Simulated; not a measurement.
A first try at an atomisation energy of C₂H₄ClSb, SMILES [Cl][Sb]1[CH2][CH2]1, using the program through its Python package.

`tae_c2h4clsb.py`:
```python
"""Atomisation energy of C2H4ClSb at the given geometry."""

from collections import Counter

import dft as az


def energy(molecule, charge=0, unpaired=0):
    calc = molecule.calculation().basis("def2-SVPD").functional("PBE0")
    if charge:
        calc = calc.charge(charge)
    if unpaired:
        calc = calc.spin("collinear", total=unpaired)
    return calc.run(threads=1).report["free_energy_ev"]

geometry_ang = [
    ("Cl", [-1.1522, -0.861, 2.3591]),
    ("Sb", [0.9391, -0.7078, 1.2616]),
    ("C", [0.2029, 0.8272, -0.1399]),
    ("C", [0.0866, -0.5175, -0.7094]),
    ("H", [1.0322, 1.3947, -0.6629]),
    ("H", [-0.6997, 1.3626, 0.1668]),
    ("H", [0.7016, -0.751, -1.5641]),
    ("H", [-1.0184, -0.8043, -0.767]),
]
c2h4clsb = az.Crystal.molecule()
for symbol, xyz in geometry_ang:
    c2h4clsb = c2h4clsb.atom(symbol, xyz)

# Hund ground states
unpaired = {"Cl": 1, "Sb": 3, "C": 2, "H": 1}
counts = Counter(site.symbol for site in c2h4clsb.cartesian_sites)
atom_energy = {s: energy(az.Crystal.molecule().atom(s, (0, 0, 0)), 0, unpaired[s]) for s in counts}
whole = energy(c2h4clsb, 0, 0)
for s, e in atom_energy.items():
    print(f"{s:2s} x{counts[s]}  {e:14.5f} eV")
print(f"C2H4ClSb: {whole:.5f} eV")
split = sum(counts[s] * e for s, e in atom_energy.items()) - whole
print(f"atomisation energy (no zero-point term): {96.485332 * split:.1f} kJ/mol, {split / sum(counts.values()):.3f} eV an atom")
```

```console
$ python tae_c2h4clsb.py
Traceback (most recent call last):
  File "tae_c2h4clsb.py", line 33, in <module>
    atom_energy = {s: energy(az.Crystal.molecule().atom(s, (0, 0, 0)), 0, unpaired[s]) for s in counts}
                      ~~~~~~^^^^^^^^^^^^^^^^^^^^^^^^^^^^^^^^^^^^^^^^^^^^^^^^^^^^^^^^^^
  File "tae_c2h4clsb.py", line 9, in energy
    calc = molecule.calculation().basis("def2-SVPD").functional("PBE0")
           ~~~~~~~~~~~~~~~~~~~~~~~~~~~~^^^^^^^^^^^^^
  ...
dft.errors.InputError: .basis: cutoff (an energy: a number in eV, or e.g. 30 * az.Ry) is a number, got 'def2-SVPD'
$ echo $?
1
```
(Library frames cut from the traceback.)

Why does it end like this?

The fault: the basis name must go under gaussian=. The correction:

Script `tae_c2h4clsb.py`:
```python
"""Atomisation energy of C2H4ClSb at the given geometry."""

from collections import Counter

import dft as az


def energy(molecule, charge=0, unpaired=0):
    calc = molecule.calculation().basis(gaussian="def2-SVPD").functional("PBE0")
    if charge:
        calc = calc.charge(charge)
    if unpaired:
        calc = calc.spin("collinear", total=unpaired)
    return calc.run(threads=1).report["free_energy_ev"]

geometry_ang = [
    ("Cl", [-1.1522, -0.861, 2.3591]),
    ("Sb", [0.9391, -0.7078, 1.2616]),
    ("C", [0.2029, 0.8272, -0.1399]),
    ("C", [0.0866, -0.5175, -0.7094]),
    ("H", [1.0322, 1.3947, -0.6629]),
    ("H", [-0.6997, 1.3626, 0.1668]),
    ("H", [0.7016, -0.751, -1.5641]),
    ("H", [-1.0184, -0.8043, -0.767]),
]
c2h4clsb = az.Crystal.molecule()
for symbol, xyz in geometry_ang:
    c2h4clsb = c2h4clsb.atom(symbol, xyz)

# Hund ground states
unpaired = {"Cl": 1, "Sb": 3, "C": 2, "H": 1}
counts = Counter(site.symbol for site in c2h4clsb.cartesian_sites)
atom_energy = {s: energy(az.Crystal.molecule().atom(s, (0, 0, 0)), 0, unpaired[s]) for s in counts}
whole = energy(c2h4clsb, 0, 0)
for s, e in atom_energy.items():
    print(f"{s:2s} x{counts[s]}  {e:14.5f} eV")
print(f"C2H4ClSb: {whole:.5f} eV")
split = sum(counts[s] * e for s, e in atom_energy.items()) - whole
print(f"atomisation energy (no zero-point term): {96.485332 * split:.1f} kJ/mol, {split / sum(counts.values()):.3f} eV an atom")
```

With that change:

`python tae_c2h4clsb.py` gives:
```text
Cl x1    -12513.06053 eV
Sb x1     -6536.67909 eV
C  x2     -1027.54175 eV
H  x4       -13.61361 eV
C2H4ClSb: -21187.85319 eV
atomisation energy (no zero-point term): 2757.1 kJ/mol, 3.572 eV an atom
```

Notes:
- Total energies depend on the basis set; only differences at equal settings carry meaning.
- The geometry is a force-field or estimated start, not a minimum of this method, and the basis set is short of its limit. All parts are taken at fixed geometry, without zero-point energy.
- def2 sets replace the cores of elements past krypton by effective core potentials.
- The spin-orbit lowering of heavy atoms is left out.
- Run time: 6 s on 1 thread of Arm Neoverse V1, with other jobs on the host, peak memory 0.31 GiB.

(Lines on the test bed's own set-up are left out of the output.)
